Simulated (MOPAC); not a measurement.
# Si2NH4ClF (SMILES F[SiH]N[SiH2]Cl): a chain of runs, part 2 of 2

MOPAC 23.2.5.

### Step 4. The charge distribution at PM7 (run 3)

clfh4nsi2.mop reads:

```
PM7 DISP DISP VECTORS DOUBLET 1SCF THREADS=1 AUX(PRECISION=6)

F[SiH]N[SiH2]Cl
F     -1.415282 +1    -1.465853 +1     0.745253 +1
Si    -1.680817 +1    -0.130649 +1     0.001970 +1
N     -0.344752 +1     0.634466 +1    -0.804670 +1
Si     1.353798 +1     0.125838 +1    -0.736934 +1
Cl     2.182487 +1     0.791519 +1     1.000662 +1
H     -2.990093 +1     0.461619 +1    -0.056732 +1
H     -0.527905 +1     1.565260 +1    -1.235877 +1
H      2.065779 +1     0.738370 +1    -1.855517 +1
H      1.506006 +1    -1.327526 +1    -0.796375 +1
```

Command:

```sh
mopac clfh4nsi2.mop
```

clfh4nsi2.out, cut to the lines that bear on the results:

```text
MOPAC v23.2.5
PM7 CALCULATION RESULTS
[...]
           Empirical Formula: H4 N F Si2 Cl  =     9 atoms
      MOLECULAR POINT GROUP   :   C1
[...]
     SCF FIELD WAS ACHIEVED
[...]
                              SUM =       -148.58991 KCAL/MOL = FINAL HEAT OF FORMATION
          TOTAL ENERGY            =      -1179.71549 EV
          ELECTRONIC ENERGY       =      -3109.74192 EV
          CORE-CORE REPULSION     =       1930.02643 EV
          COSMO AREA              =        148.40 SQUARE ANGSTROMS
          COSMO VOLUME            =        147.59 CUBIC ANGSTROMS
          IONIZATION POTENTIAL    =          9.041418 EV
          ALPHA SOMO LUMO (EV)    =         -9.041 -0.552
          BETA  SOMO LUMO (EV)    =        -10.778 -1.613
          NO. OF ALPHA ELECTRONS  =         16
          NO. OF BETA  ELECTRONS  =         15
          MOLECULAR WEIGHT        =        128.6607         POINT GROUP:  C1
[...]
              NET ATOMIC CHARGES AND DIPOLE CONTRIBUTIONS
  ATOM NO.   TYPE          CHARGE      No. of ELECS.   s-Pop       p-Pop       d-Pop
    1          F          -0.300141        7.3001     1.91498     5.38516
    2         Si           0.294022        3.7060     0.75655     2.71200     0.23743
    3          N          -0.659236        5.6592     1.53739     4.12184
    4         Si           0.297550        3.7025     0.88711     2.60691     0.20842
    5         Cl          -0.237812        7.2378     1.98154     5.25342     0.00286
    6          H           0.114340        0.8857     0.88566
    7          H           0.317277        0.6827     0.68272
    8          H           0.081913        0.9181     0.91809
    9          H           0.092087        0.9079     0.90791
 DIPOLE           X         Y         Z       TOTAL
 POINT-CHG.    -0.768     1.538    -3.717     4.095
 HYBRID         0.414    -0.229     0.864     0.985
 SUM           -0.354     1.308    -2.853     3.159
[...]
                    (S**2)  =    0.751679
[...]
 * JOB ENDED NORMALLY *
[...]
```

It took 0.04 s on 1 thread of Arm Neoverse V1, shared host.

Atomic charges (e):

| atom | program's own |
| --- | --- |
| F1 | -0.300 |
| Si2 | +0.294 |
| N3 | -0.659 |
| Si4 | +0.298 |
| Cl5 | -0.238 |
| H6 | +0.114 |
| H7 | +0.317 |
| H8 | +0.082 |
| H9 | +0.092 |

### Step 5. The singlet cation: a single-point energy at PM7 (run 4)

input.mop reads:

```
PM7 1SCF CHARGE=1 DISP THREADS=1 AUX(PRECISION=6)
PM7 energy

F -1.415282 1 -1.465853 1 0.745253 1
Si -1.680817 1 -0.130649 1 0.001970 1
N -0.344752 1 0.634466 1 -0.804670 1
Si 1.353798 1 0.125838 1 -0.736934 1
Cl 2.182487 1 0.791519 1 1.000662 1
H -2.990093 1 0.461619 1 -0.056732 1
H -0.527905 1 1.565260 1 -1.235877 1
H 2.065779 1 0.738370 1 -1.855517 1
H 1.506006 1 -1.327526 1 -0.796375 1
```

Command:

```sh
mopac input.mop
```

input.out, cut to the lines that bear on the results:

```text
MOPAC v23.2.5
PM7 CALCULATION RESULTS
[...]
           Empirical Formula: H4 N F Si2 Cl  =     9 atoms
      MOLECULAR POINT GROUP   :   C1
[...]
     SCF FIELD WAS ACHIEVED
[...]
                              SUM =         48.73398 KCAL/MOL = FINAL HEAT OF FORMATION
          TOTAL ENERGY            =      -1171.15872 EV
          ELECTRONIC ENERGY       =      -3101.18515 EV
          CORE-CORE REPULSION     =       1930.02643 EV
          COSMO AREA              =        148.40 SQUARE ANGSTROMS
          COSMO VOLUME            =        147.59 CUBIC ANGSTROMS
          IONIZATION POTENTIAL    =         15.373411 EV
          HOMO LUMO ENERGIES (EV) =        -15.373 -8.028
          NO. OF FILLED LEVELS    =         15
          MOLECULAR WEIGHT        =        128.6607         POINT GROUP:  C1
[...]
              NET ATOMIC CHARGES AND DIPOLE CONTRIBUTIONS
  ATOM NO.   TYPE          CHARGE      No. of ELECS.   s-Pop       p-Pop       d-Pop
    1          F          -0.183934        7.1839     1.92046     5.26347
    2         Si           0.744798        3.2552     0.90628     2.11709     0.23183
    3          N          -0.519224        5.5192     1.54403     3.97519
    4         Si           0.293603        3.7064     0.89897     2.60701     0.20041
    5         Cl          -0.120178        7.1202     1.98309     5.13409     0.00300
    6          H           0.207575        0.7924     0.79243
    7          H           0.347756        0.6522     0.65224
    8          H           0.117267        0.8827     0.88273
    9          H           0.112338        0.8877     0.88766
 DIPOLE           X         Y         Z       TOTAL
 POINT-CHG.    -6.504     1.351    -4.370     7.952
 HYBRID        -0.101    -0.266     0.782     0.832
 SUM           -6.605     1.085    -3.588     7.595
[...]
 * JOB ENDED NORMALLY *
[...]
```

Run time: 0.04 s. Hardware: 1 thread of Arm Neoverse V1, shared host.

### Step 6. The singlet cation: a structure relaxation at PM7 (run 5)

run.mop reads:

```
PM7 CHARGE=1 CYCLES=200 GNORM=0.05 AUX(PRECISION=6) T=10M THREADS=1
PM7 optimise

F     -1.415282 +1    -1.465853 +1     0.745253 +1
Si    -1.680817 +1    -0.130649 +1     0.001970 +1
N     -0.344752 +1     0.634466 +1    -0.804670 +1
Si     1.353798 +1     0.125838 +1    -0.736934 +1
Cl     2.182487 +1     0.791519 +1     1.000662 +1
H     -2.990093 +1     0.461619 +1    -0.056732 +1
H     -0.527905 +1     1.565260 +1    -1.235877 +1
H      2.065779 +1     0.738370 +1    -1.855517 +1
H      1.506006 +1    -1.327526 +1    -0.796375 +1
```

Command:

```sh
mopac run.mop
```

run.out, cut to the lines that bear on the results:

```text
MOPAC v23.2.5
PM7 CALCULATION RESULTS
[...]
 *  GNORM      - EXIT WHEN GRADIENT NORM DROPS BELOW 0.050
[...]
           Empirical Formula: H4 N F Si2 Cl  =     9 atoms
      MOLECULAR POINT GROUP   :   C1
[...]
 CYCLE:     1 TIME:   0.008 TIME LEFT: 10.00M  GRAD.:   107.041 HEAT:  48.73398
[...]
 CYCLE:    83 TIME:   0.000 TIME LEFT:  9.99M  GRAD.:     0.044 HEAT:  42.14445
[...]
     SCF FIELD WAS ACHIEVED
[...]
          FINAL HEAT OF FORMATION =         42.14445 KCAL/MOL =     176.33239 KJ/MOL
          COSMO AREA              =        144.47 SQUARE ANGSTROMS
          COSMO VOLUME            =        144.53 CUBIC ANGSTROMS
          GRADIENT NORM           =          0.04437          =       0.01479 PER ATOM
          IONIZATION POTENTIAL    =         15.692020 EV
          HOMO LUMO ENERGIES (EV) =        -15.692 -7.538
          NO. OF FILLED LEVELS    =         15
          MOLECULAR WEIGHT        =        128.6607         POINT GROUP:  Cs
[...]
              NET ATOMIC CHARGES AND DIPOLE CONTRIBUTIONS
  ATOM NO.   TYPE          CHARGE      No. of ELECS.   s-Pop       p-Pop       d-Pop
    1          F          -0.187691        7.1877     1.91475     5.27294
    2         Si           0.692434        3.3076     0.87390     2.18522     0.24845
    3          N          -0.524120        5.5241     1.55074     3.97338
    4         Si           0.313340        3.6867     0.91472     2.57655     0.19539
    5         Cl          -0.079903        7.0799     1.98150     5.09418     0.00423
    6          H           0.205476        0.7945     0.79452
    7          H           0.351474        0.6485     0.64853
    8          H           0.114501        0.8855     0.88550
    9          H           0.114489        0.8855     0.88551
 DIPOLE           X         Y         Z       TOTAL
 POINT-CHG.    -4.824     1.352    -6.454     8.170
 HYBRID         0.081    -0.334     1.159     1.209
 SUM           -4.742     1.018    -5.295     7.181
[...]
 * JOB ENDED NORMALLY *
[...]
```

Run time: 0.42 s. Hardware: 1 thread of Arm Neoverse V1, shared host.

Step by step:

```csv
step,energy from the first frame kept (eV),largest force (eV/Å)
0,0.0000,3.2152
4,-0.1975,0.5297
8,-0.2124,0.0793
12,-0.2140,0.0252
16,-0.2145,0.0157
20,-0.2151,0.0809
24,-0.2166,0.1087
28,-0.2202,0.0731
32,-0.2278,0.1703
36,-0.2499,0.2582
40,-0.2609,0.1180
44,-0.2667,0.0707
48,-0.2714,0.0917
52,-0.2772,0.1046
56,-0.2808,0.0717
60,-0.2845,0.0314
64,-0.2850,0.0298
68,-0.2854,0.0335
72,-0.2857,0.0255
76,-0.2857,0.0207
80,-0.2857,0.0016
82,-0.2857,0.0011
```

After the run. Bond lengths: F1–Si2 1.528 Å, Si2–N3 1.664 Å, N3–Si4 1.859 Å, Si4–Cl5 1.994 Å, Si2–H6 1.464 Å, N3–H7 1.064 Å, Si4–H8 1.465 Å, Si4–H9 1.465 Å. Some angles: F1–Si2–N3 120.6°, Si2–N3–Si4 127.4°, N3–Si4–Cl5 106.3°, F1–Si2–H6 118.8°, N3–Si2–H6 120.5°, Si2–N3–H7 118.9°, Si4–N3–H7 113.6°, N3–Si4–H8 105.9°, N3–Si4–H9 105.9°, Cl5–Si4–H8 113.9°.

### Step 7. Results

What follows sums up all 2 parts.

| quantity | value |
| --- | --- |
| run 1, PM7: dipole moment | 3.16 D |
| run 1, PM7: HOMO energy (over α and β) | -9.04 eV |
| run 1, PM7: LUMO energy (over α and β) | -1.61 eV |
| run 1, PM7: heat of formation | -148.6 kcal/mol |
| run 1, PM7: ⟨S²⟩ | 0.752 |
| run 2, PM7: lowest harmonic wavenumber | 26 cm⁻¹ |
| run 2, PM7: highest harmonic wavenumber | 2673 cm⁻¹ |
| run 2, PM7: zero-point energy | 115.4 kJ/mol |
| run 3, PM7: total energy | -43.35374 Eh |
| run 3, PM7: dispersion energy | -1.54 kJ/mol |
| singlet cation, run 4: total energy | -43.03929 Eh |
| singlet cation, run 4: HOMO energy | -15.37 eV |
| singlet cation, run 4: LUMO energy | -8.03 eV |
| singlet cation, run 4: HOMO–LUMO gap | 7.34 eV |
| singlet cation, run 4: dispersion energy | -1.54 kJ/mol |
| singlet cation, run 4: heat of formation | 48.7 kcal/mol |
| singlet cation, run 5: HOMO energy | -15.69 eV |
| singlet cation, run 5: LUMO energy | -7.54 eV |
| singlet cation, run 5: HOMO–LUMO gap | 8.15 eV |
| singlet cation, run 5: heat of formation | 42.1 kcal/mol |
| vertical ionisation energy (to the singlet cation) | 8.557 eV |
| adiabatic ionisation energy (to the singlet cation, no zero-point term) | 8.271 eV |

What this shows: The vertical ionisation energy comes to 8.56 eV (197 kcal/mol). Only the singlet of the ionised species was computed; a triplet could lie lower. The adiabatic ionisation energy (to the singlet cation, no zero-point term) is 8.27 eV (191 kcal/mol). The optimisation (run 1, PM7) took 93 steps and changed the energy by -0.858 eV. All 21 modes (run 2, PM7) are real, though the softest (26 cm⁻¹) is within numerical noise. The optimisation (singlet cation, run 5) took 82 steps and changed the energy by -0.286 eV.
